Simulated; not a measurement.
# NaF (P6_3/mmc, relaxed from the wurtzite prototype): independent-particle optics, part 2 of 2

How does NaF (P6_3/mmc, relaxed from the wurtzite prototype) absorb light if electrons and holes don't interact? Plan: HSE06 for the gap; optics with PBE on 6×6×4; optics with r2SCAN on 6×6×4; optics with PBE and scissors to the HSE06 gap on 6×6×4.

Plane waves, PAW; no local fields, no excitons.

### 4 Optics, r2SCAN

input.yaml

```yaml
crystal:
  lattice:
    - [3.8680646603, 0.0, 0.0]
    - [-1.9340323302, 3.3498422593, 0.0]
    - [0.0, 0.0, 4.551380653]
  atoms:
    - { symbol: Na, position: [0.3333333333, 0.6666666667, -0.0625] }
    - { symbol: Na, position: [0.6666666667, 0.3333333333, 0.4375] }
    - { symbol: F, position: [0.3333333333, 0.6666666667, 0.4375] }
    - { symbol: F, position: [0.6666666667, 0.3333333333, 0.9375] }
kpoints:
  mp_grid: { grid: [6, 6, 4] }
hamiltonian:
  xc: r2scan
scf:
  occupations: { method: fixed }
output:
  optics:
    e_range: [0, 21]
    de: 0.05
    sigma: 0.1
    bands: { spectra_wanted_up_to: 21 }
```

Run with:

```sh
dft run input.yaml --threads 4 --pin off --max-ram 3686MiB --backend cpu --events-out ev --progress --plain --runs-dir out
```

What it wrote:

```text
Warning: RAYON_NUM_THREADS=4 ignored (pool sized by the plan → 4); use --threads N
Engine: dft, aarch64-unknown-linux-gnu
Pseudopotentials: kind: paw
Pseudopotential: Na, paw, valence charge 9, recommended cutoff 500 eV (meta_gga), Na.paw
Pseudopotential: F, paw, valence charge 7, recommended cutoff 500 eV (meta_gga), F.paw
Functional definition: r2SCAN
  parameter k0 = 0.174
  parameter k1 = 0.065
  parameter a1 = 4.9479
  exchange = r2scan_x(k0 = k0, k1 = k1, a1 = a1)
  correlation = r2scan_c
Crystal: 4 atoms, lattice volume = 58.974 Å³
Basis set: ecut = 500 eV, 1475 PW (Γ), exchange–correlation on 120×120×144 points (64 copies of the dense FFT grid, shifted against one another)
Bands: 20, of which v1, the nominal top of the filled ones, is band 16 counted from 1 (15 counted from 0)
Symmetry: 24 space group operations
Space group: P63/mmc (ITA 194), of the structure as read, at distance tolerance 3.9e-5 Å
k-points: 21 of 144
Non-local potential: Na, projectors of the file, l = 0: 3, l = 1: 2, l = 2: 1
Non-local potential: F, projectors of the file, l = 0: 2, l = 1: 2, l = 2: 1
PAW form: soft (Blöchl's): semilocal exchange-correlation on the pseudo side does not see the compensation charge
PAW frozen core: Na, regenerated for the run's functional (the file was generated under x = pbe(κ = 0.804, μ = 0.2195149727645171), c = pbe(β = 0.06672455060314922))
PAW frozen core: F, regenerated for the run's functional (the file was generated under x = pbe(κ = 0.804, μ = 0.2195149727645171), c = pbe(β = 0.06672455060314922))
PAW one-centre angular grid: Na, 302 points (default); XC on 339 of its mesh's 2595 points in the sphere
PAW one-centre angular grid: F, 302 points (default); XC on 160 Gauss nodes
Initial density: superposition of atomic densities (neutral atoms: chi_scale 0, normalization atom), corrected by the library's trained network
Initial wavefunctions: pseudopotential atomic-orbital guess
Functional: x = r2scan, c = r2scan; τ floored in thin density (d = 2e-4 eV/Å³)
SCF iter   1: F=—  HF=-4602.421972 eV  |F-HF|=—  |Δ(HF+E_count)|=         —  Δρ=9.51e-3  dr2=3.67e-2  dr2_τ=5.80e-2  ethr=1.77e-3  ⟨swp⟩=4.3  Hψ=1725  notcnv=0  defer=40
preconditioner: auto → Resta (q_TF=auto, 2.464 Å⁻¹)  ε∞=2.1  [insulator: Δε(μ)=6.653 eV  Ē_g=24.238 eV  n_scr=20 (ndim 8)  ℏωp=25.6 eV  f_vac=0.268  ε∞_Penn≈2.1]
SCF iter   2: F=—  HF=-4602.485930 eV  |F-HF|=—  |Δ(HF+E_count)|=   6.40e-2  Δρ=3.55e-3  dr2=2.80e-3  dr2_τ=1.03e-3  ethr=1.15e-4  ⟨swp⟩=3.0  Hψ=989  notcnv=0  defer=41
SCF iter   3: F=—  HF=-4602.486400 eV  |F-HF|=—  |Δ(HF+E_count)|=   4.70e-4  Δρ=1.20e-3  dr2=6.51e-4  dr2_τ=8.68e-5  ethr=8.76e-6  ⟨swp⟩=3.0  Hψ=799  notcnv=0  defer=41
SCF iter   4: F=—  HF=-4602.486346 eV  |F-HF|=—  |Δ(HF+E_count)|=   5.44e-5  Δρ=4.35e-4  dr2=4.62e-5  dr2_τ=7.94e-6  ethr=2.03e-6  ⟨swp⟩=2.0  Hψ=569  notcnv=0  defer=41
SCF iter   5: F=—  HF=-4602.486354 eV  |F-HF|=—  |Δ(HF+E_count)|=   8.35e-6  Δρ=6.69e-5  dr2=2.04e-6  dr2_τ=3.34e-7  ethr=1.44e-7  ⟨swp⟩=2.4  Hψ=631  notcnv=0  defer=2
SCF iter   6: F=—  HF=-4602.486364 eV  |F-HF|=—  |Δ(HF+E_count)|=   1.01e-5  Δρ=1.35e-5  dr2=5.22e-8  dr2_τ=1.24e-8  ethr=6.38e-9  ⟨swp⟩=2.0  Hψ=546  notcnv=0
SCF iter   7: F=—  HF=-4602.486364 eV  |F-HF|=—  |Δ(HF+E_count)|=   3.53e-8  Δρ=1.42e-6  dr2=1.31e-9  dr2_τ=1.44e-10  ethr=1.63e-10  ⟨swp⟩=2.9  Hψ=715  notcnv=0
SCF iter   8: F=—  HF=-4602.486364 eV  |F-HF|=—  |Δ(HF+E_count)|=   2.01e-9  Δρ=2.95e-7  dr2=2.99e-11  dr2_τ=2.27e-12  ethr=4.11e-12  ⟨swp⟩=2.5  Hψ=712  notcnv=0
SCF iter   9: F=-4602.486364 eV  HF=-4602.486364 eV  |F-HF|=9.09e-13  |Δ(HF+E_count)|=  2.09e-11  Δρ=3.52e-8  dr2=5.71e-13  dr2_τ=3.35e-14  ethr=1.00e-12  ⟨swp⟩=4.4  Hψ=1279  notcnv=0
SCF 1 converged in 9 iterations: F = -4602.486364 eV  dr2 = 5.71e-13
NSCF: frozen V_eff on 21 k-points
Optics k sum: 0 of 21 k-points
[...]
output.optics: what the bands over the 42 summed would add to eps1, eps2 and the energy-loss function is held between a lower and an upper bound (8 Lanczos steps). eps1, eps2 and their loss function (loss_summed_bands) are given on every row as the summed bands alone make them. Along an axis, on a row where the two bounds hold the loss function to about 1 % of the greater of itself and 0.5 % of |1/eps|, its cell (loss_completed) is given, with the completed eps1 and eps2 that it is formed of (a cell that is left empty reads nan in the table and null in the record). The two bounds hold it so along every axis on all 421 rows up to 21.000 eV. The run works to bound the rows up to 21.000 eV and no higher ones: a peak of the loss function over that energy may be left empty with no warning. To have the run work for it, set output.optics.bands.spectra_wanted_up_to to a higher energy. perfect_screening_sum, loss_f_sum_n_eff and, beside carriers, perfect_screening_limit are those of loss_summed_bands: over the bounded function the two sums would run over rows that are not all bounded, and lack what the bands left out lay past the top of the energy grid. Bounded is said of the bands left out alone, which are those that the basis at basis.ecutwfc holds: it says nothing of that cutoff, of the k-point mesh, of what the sum inside its cells errs by (eps2_relative_error), of the factors of all_electron_strengths, nor of how far the SCF is converged. The bands left out are taken at the k-points, and what their mean over the points' cells stands off that by is in neither bound: the run's estimate of it, which the test of a row counts in, is 0.08 % of |eps| at the most among the values given; where the mean stood off by over 0.5 % the points' spread read 0.1 to 3 times that
SCF converged after 9 iterations
Free energy (F): -4602.486364 eV
Harris-Foulkes:  -4602.486364 eV  (|F-HF|=9.09e-13)
Internal energy: -4602.486364 eV  (E = F + TS)
E sigma→0 (E₀):  -4602.486364 eV
Fermi energy:    -0.782362 eV
--- Per-component energies (eV) ---
  E_band       = -542.637693
  E_kinetic    = 661.566706
  E_local      = -3830.477691  (includes V_loc(G=0)·N_el)
  E_nonlocal   = 377.742978
  E_hartree    = 1405.967371
  E_xc         = -234.435843
  E_vxc        = -346.987694  (∫ρ·V_xc dr)
  E_paw        = -941.356090  (= ΣΔE_a)
  E_vpaw       = -244.090827  (= ΣTr[D̂ρ^β])
  E_aug_tail   = 0.001993  (compensation charges beyond the density's cutoff)
  E_vtau       = 27.672114  (kinetic-family band-sum trace: ∫τ·v_τ [+ j·A + Jᵃ·Aᵃ] dr)
  E_ewald      = -2041.380470
  E_core_change = -0.115318  (= ΣΔE_core)
  E_smearing   = -0.000000  (= −TS)
  E_closure    = -0.000000  (closes the sum)
  Σ components = -4602.486364   (vs F -4602.486364, Δ=0.00e0)
--- Band table (eV; the first three rows and the last of 21) ---
  k-point 0: bands = ["-49.8334", "-49.8167", "-21.0279", "-20.8123", "-20.3249", "-20.2814", "-20.2814", "-20.2332", "-20.2332", "-20.1928", "-1.8890", "-1.3793", "-1.3793", "-1.0793", "-1.0793", "-0.7824", "5.5529", "12.8987", "13.0579", "15.7056"]
  k-point 1: bands = ["-49.8309", "-49.8191", "-21.1379", "-21.0298", "-20.2741", "-20.2741", "-20.2401", "-20.2401", "-20.0983", "-20.0498", "-1.8428", "-1.3395", "-1.3395", "-1.1275", "-1.1275", "-1.0886", "6.2082", "10.1622", "15.9335", "15.9335"]
  k-point 2: bands = ["-49.8249", "-49.8249", "-21.1983", "-21.1983", "-20.2569", "-20.2569", "-20.2569", "-20.2569", "-19.9385", "-19.9385", "-1.5883", "-1.5883", "-1.2377", "-1.2377", "-1.2377", "-1.2377", "7.8612", "7.8612", "16.6985", "16.6985"]
  k-point 20: bands = ["-49.8236", "-49.8236", "-21.4436", "-21.4436", "-20.2767", "-20.2767", "-20.2016", "-20.2016", "-19.6946", "-19.6946", "-1.9807", "-1.9807", "-1.4586", "-1.4586", "-0.9484", "-0.9484", "10.0114", "10.0114", "13.0989", "13.0989"]
```

It took 16 s on 4 threads of Arm Neoverse V1, shared host; peak memory 0.78 GiB.

optics.tsv begins:

```
# eps_inf(xx yy zz) = 1.716488 1.716488 1.693598
# eps_inf_bands = all
# eps_inf_summed_bands(xx yy zz) = 1.637519 1.637519 1.616431
# eps_inf_completed(xx yy zz) = 1.716488 1.716488 1.693598
# eps2_relative_error = 0.0009
# eps_inf_relative_error = 0.0045
# f_sum_n_eff(xx yy zz) = 11.399480 11.399480 11.552292 of n_electrons = 32.000000
# n_bands = 42
# n_bands_set_by = photon_energy
# valid_up_to_ev = 34.054217
# least_direct_gap_ev = 6.335259e0 at k(fractional) = 0.000000 0.000000 0.000000, k_point = 0, channel = 0, bands = 15 16 (counted from 0)
```

The dielectric function from optics.tsv (yy equals xx), one row in 19 (narrow peaks fall between the rows):

```csv
E (eV),ε₂ xx,ε₂ zz,ε₁ xx,ε₁ zz
6.10,0.00,0.00,1.95,1.92
7.05,0.42,0.37,2.17,1.95
8.00,0.62,0.46,1.93,1.79
8.95,0.69,0.47,1.78,1.68
9.90,0.85,0.38,1.74,1.65
10.85,0.60,0.35,1.33,1.74
11.80,0.72,0.74,1.55,2.15
12.75,0.54,0.81,1.37,1.70
13.70,0.68,1.25,1.42,1.26
14.65,0.45,0.47,1.25,1.19
15.60,0.52,0.53,1.49,1.58
16.55,0.87,0.97,1.56,1.70
17.50,1.13,2.01,1.02,1.22
18.45,0.67,0.83,0.79,0.69
19.40,0.62,0.78,0.83,0.75
20.35,0.40,0.52,0.81,0.47
```

The columns hold the bands summed alone, whose ε₁ at zero energy is 1.64 (xx, yy), 1.62 (zz), below the completed ε∞ of 1.72 (xx, yy), 1.69 (zz).

Tallest peaks of ε₂ (mean of the periodic axes): 0.9 at 13.65 eV, 1.0 at 16.70 eV, 1.4 at 17.50 eV.

### 5 Optics, PBE + 2.05 eV scissors

The scissors of 2.051 eV comes from the difference of HSE06 and PBE direct gaps in separate runs.

input.yaml: that of step 4 with these lines changed.

```diff
@@ -13,3 +13,3 @@
 hamiltonian:
-  xc: r2scan
+  xc: pbe
 scf:
@@ -22 +22,2 @@
     bands: { spectra_wanted_up_to: 21 }
+    scissors: 2.051
```

Run with:

```sh
dft run input.yaml --threads 4 --pin off --max-ram 3686MiB --backend cpu --events-out ev --progress --plain --runs-dir out
```

What it wrote:

```text
Warning: RAYON_NUM_THREADS=4 ignored (pool sized by the plan → 4); use --threads N
[... 9 set-up lines as earlier in the session ...]
Crystal: 4 atoms, lattice volume = 58.974 Å³
Basis set: ecut = 420 eV, 1143 PW (Γ)
Bands: 20, of which v1, the nominal top of the filled ones, is band 16 counted from 1 (15 counted from 0)
[... 2 set-up lines as earlier in the session ...]
k-points: 21 of 144
[... 8 set-up lines as earlier in the session ...]
SCF iter   1: F=—  HF=-4594.693764 eV  |F-HF|=—  |Δ(HF+E_count)|=         —  Δρ=8.25e-4  dr2=2.85e-4  ethr=1.77e-3  ⟨swp⟩=4.1  Hψ=1628  notcnv=0  defer=34
preconditioner: auto → Resta (q_TF=auto, 2.464 Å⁻¹)  ε∞=2.3  [insulator: Δε(μ)=5.690 eV  Ē_g=22.681 eV  n_scr=20 (ndim 8)  ℏωp=25.6 eV  f_vac=0.268  ε∞_Penn≈2.3]
SCF iter   2: F=—  HF=-4594.693119 eV  |F-HF|=—  |Δ(HF+E_count)|=   6.45e-4  Δρ=4.21e-4  dr2=7.74e-5  ethr=8.89e-7  ⟨swp⟩=2.0  Hψ=967  notcnv=0  defer=41
SCF iter   3: F=—  HF=-4594.693310 eV  |F-HF|=—  |Δ(HF+E_count)|=   1.91e-4  Δρ=1.42e-4  dr2=1.62e-5  ethr=2.42e-7  ⟨swp⟩=2.0  Hψ=597  notcnv=0  defer=41
SCF iter   4: F=—  HF=-4594.693344 eV  |F-HF|=—  |Δ(HF+E_count)|=   3.35e-5  Δρ=3.90e-5  dr2=6.44e-7  ethr=5.05e-8  ⟨swp⟩=2.0  Hψ=586  notcnv=0  defer=37
SCF iter   5: F=—  HF=-4594.693348 eV  |F-HF|=—  |Δ(HF+E_count)|=   3.68e-6  Δρ=1.85e-5  dr2=8.45e-8  ethr=2.01e-9  ⟨swp⟩=2.0  Hψ=761  notcnv=0
SCF iter   6: F=—  HF=-4594.693348 eV  |F-HF|=—  |Δ(HF+E_count)|=   1.44e-8  Δρ=6.95e-6  dr2=1.92e-8  ethr=2.64e-10  ⟨swp⟩=2.0  Hψ=756  notcnv=0
SCF iter   7: F=—  HF=-4594.693348 eV  |F-HF|=—  |Δ(HF+E_count)|=   6.79e-9  Δρ=1.27e-6  dr2=6.82e-10  ethr=6.00e-11  ⟨swp⟩=3.0  Hψ=707  notcnv=0
SCF iter   8: F=—  HF=-4594.693348 eV  |F-HF|=—  |Δ(HF+E_count)|=   1.65e-9  Δρ=4.42e-7  dr2=4.66e-11  ethr=2.13e-12  ⟨swp⟩=2.0  Hψ=546  notcnv=0  defer=2
SCF iter   9: F=-4594.693348 eV  HF=-4594.693348 eV  |F-HF|=9.09e-13  |Δ(HF+E_count)|=  9.46e-11  Δρ=1.00e-7  dr2=1.98e-12  ethr=1.00e-12  ⟨swp⟩=4.8  Hψ=1253  notcnv=0
SCF 1 converged in 9 iterations: F = -4594.693348 eV  dr2 = 1.98e-12
NSCF: frozen V_eff on 21 k-points
Optics k sum: 0 of 21 k-points
[...]
output.optics: what the bands over the 39 summed would add to eps1, eps2 and the energy-loss function is held between a lower and an upper bound (8 Lanczos steps). eps1, eps2 and their loss function (loss_summed_bands) are given on every row as the summed bands alone make them. Along an axis, on a row where the two bounds hold the loss function to about 1 % of the greater of itself and 0.5 % of |1/eps|, its cell (loss_completed) is given, with the completed eps1 and eps2 that it is formed of (a cell that is left empty reads nan in the table and null in the record). The two bounds hold it so along every axis on all 421 rows up to 21.000 eV. The run works to bound the rows up to 21.000 eV and no higher ones: a peak of the loss function over that energy may be left empty with no warning. To have the run work for it, set output.optics.bands.spectra_wanted_up_to to a higher energy. perfect_screening_sum, loss_f_sum_n_eff and, beside carriers, perfect_screening_limit are those of loss_summed_bands: over the bounded function the two sums would run over rows that are not all bounded, and lack what the bands left out lay past the top of the energy grid. Bounded is said of the bands left out alone, which are those that the basis at basis.ecutwfc holds: it says nothing of that cutoff, of the k-point mesh, of what the sum inside its cells errs by (eps2_relative_error), of the factors of all_electron_strengths, nor of how far the SCF is converged. The bands left out are taken at the k-points, and what their mean over the points' cells stands off that by is in neither bound: the run's estimate of it, which the test of a row counts in, is 0.11 % of |eps| at the most among the values given; where the mean stood off by over 0.5 % the points' spread read 0.1 to 3 times that
SCF converged after 9 iterations
Free energy (F): -4594.693348 eV
Harris-Foulkes:  -4594.693348 eV  (|F-HF|=9.09e-13)
Internal energy: -4594.693348 eV  (E = F + TS)
E sigma→0 (E₀):  -4594.693348 eV
Fermi energy:    -0.177354 eV
--- Per-component energies (eV) ---
  E_band       = -505.469362
  E_kinetic    = 658.595614
  E_local      = -3821.667754  (includes V_loc(G=0)·N_el)
  E_nonlocal   = 377.594578
  E_hartree    = 1399.805143
  E_xc         = -240.333607
  E_vxc        = -308.266214  (∫ρ·V_xc dr)
  E_paw        = -927.310900  (= ΣΔE_a)
  E_vpaw       = -211.339918  (= ΣTr[D̂ρ^β])
  E_aug_tail   = 0.004049  (compensation charges beyond the density's cutoff)
  E_ewald      = -2041.380470
  E_smearing   = -0.000000  (= −TS)
  E_closure    = -0.000000  (closes the sum)
  Σ components = -4594.693348   (vs F -4594.693348, Δ=0.00e0)
--- Band table (eV; the first three rows and the last of 21) ---
  k-point 0: bands = ["-47.2715", "-47.2531", "-19.2884", "-19.2646", "-19.2179", "-19.2179", "-19.1674", "-19.1674", "-19.1259", "-19.0623", "-1.2937", "-0.7756", "-0.7756", "-0.4714", "-0.4714", "-0.1774", "5.5178", "12.7052", "12.8134", "15.3435"]
  k-point 1: bands = ["-47.2688", "-47.2557", "-19.5671", "-19.5426", "-19.2103", "-19.2103", "-19.1746", "-19.1746", "-18.8131", "-18.7753", "-1.2530", "-0.7355", "-0.7355", "-0.5208", "-0.5208", "-0.4976", "6.1805", "10.0580", "15.5584", "15.5584"]
  k-point 2: bands = ["-47.2622", "-47.2622", "-19.6945", "-19.6945", "-19.1923", "-19.1923", "-19.1923", "-19.1923", "-18.6329", "-18.6329", "-1.0052", "-1.0052", "-0.6320", "-0.6320", "-0.6320", "-0.6320", "7.8183", "7.8183", "16.2769", "16.2769"]
  k-point 20: bands = ["-47.2607", "-47.2607", "-19.9826", "-19.9826", "-19.2127", "-19.2127", "-19.1353", "-19.1353", "-18.3448", "-18.3448", "-1.4037", "-1.4037", "-0.8596", "-0.8596", "-0.3427", "-0.3427", "10.1037", "10.1037", "12.7185", "12.7185"]
```

Wall time 10 s (4 threads of Arm Neoverse V1, shared host); peak memory 0.64 GiB.

From the head of optics.tsv:

```
# eps_inf(xx yy zz) = 1.693471 1.693471 1.679963
# eps_inf_bands = all
# eps_inf_summed_bands(xx yy zz) = 1.605971 1.605971 1.594603
# eps_inf_completed(xx yy zz) = 1.693471 1.693471 1.679963
# eps2_relative_error = 0.0010
# eps_inf_relative_error = 0.0048
# f_sum_n_eff(xx yy zz) = 10.263292 10.263292 10.445256 of n_electrons = 32.000000
# n_bands = 39
# n_bands_set_by = photon_energy
# valid_up_to_ev = 32.076924
# least_direct_gap_ev = 5.695193e0 at k(fractional) = 0.000000 0.000000 0.000000, k_point = 0, channel = 0, bands = 15 16 (counted from 0)
```

The dielectric function from optics.tsv (yy equals xx), one row in 17 (narrow peaks fall between the rows):

```tsv
E (eV)	ε₂ xx	ε₂ zz	ε₁ xx	ε₁ zz
7.55	0.00	0.00	1.99	1.99
8.40	0.44	0.42	2.24	2.02
9.25	0.66	0.51	1.99	1.85
10.10	0.73	0.54	1.83	1.74
10.95	0.77	0.51	1.72	1.65
11.80	0.95	0.40	1.41	1.66
12.65	0.62	0.42	1.54	1.99
13.50	0.75	0.90	1.29	1.65
14.35	0.63	0.77	1.35	1.56
15.20	0.77	1.21	1.35	1.10
16.05	0.48	0.48	1.28	1.27
16.90	0.64	0.69	1.52	1.64
17.75	1.04	1.15	1.41	1.52
18.60	1.18	2.05	0.94	0.91
19.45	0.77	0.91	0.72	0.59
20.30	0.69	0.83	0.75	0.64
```

The columns hold the bands summed alone, whose ε₁ at zero energy is 1.61 (xx, yy), 1.59 (zz), below the completed ε∞ of 1.69 (xx, yy), 1.68 (zz).

Tallest peaks of ε₂ (mean of the periodic axes): 1.1 at 17.75 eV, 1.4 at 18.25 eV, 1.5 at 18.55 eV.

### 6 The levels side by side

```
                 level   mesh  least direct gap on the mesh (eV)                        ε∞  tallest peak of ε₂  time
                   PBE  6×6×4                               5.70  1.79 (xx, yy), 1.77 (zz)     1.5 at 16.50 eV  11 s
                r2SCAN  6×6×4                               6.34  1.72 (xx, yy), 1.69 (zz)     1.4 at 17.50 eV  16 s
PBE + 2.05 eV scissors  6×6×4                               7.75  1.69 (xx, yy), 1.68 (zz)     1.5 at 18.55 eV  10 s
```

### 7 Outcome

This closing draws on all 2 parts.

| quantity | value |
| --- | --- |
| ε∞, PBE | 1.79 (xx, yy), 1.77 (zz) |
| ε∞, r2SCAN | 1.72 (xx, yy), 1.69 (zz) |
| ε∞, PBE + 2.05 eV scissors | 1.69 (xx, yy), 1.68 (zz) |
| tallest peak of ε₂, PBE | 1.5 at 16.50 eV |
| tallest peak of ε₂, r2SCAN | 1.4 at 17.50 eV |
| tallest peak of ε₂, PBE + 2.05 eV scissors | 1.5 at 18.55 eV |
| HSE06 direct gap | 7.74 eV |

PBE + 2.05 eV scissors has the widest direct gap (7.75 eV) and PBE the narrowest (5.70 eV); ε∞ is 1.69 and 1.79 (mean of the axes): a wider gap screens less. The response is anisotropic: with PBE ε∞ is 1.79 (xx, yy), 1.77 (zz). Local fields and excitons are left out: both change ε∞, and without excitons the onset lacks its lines.
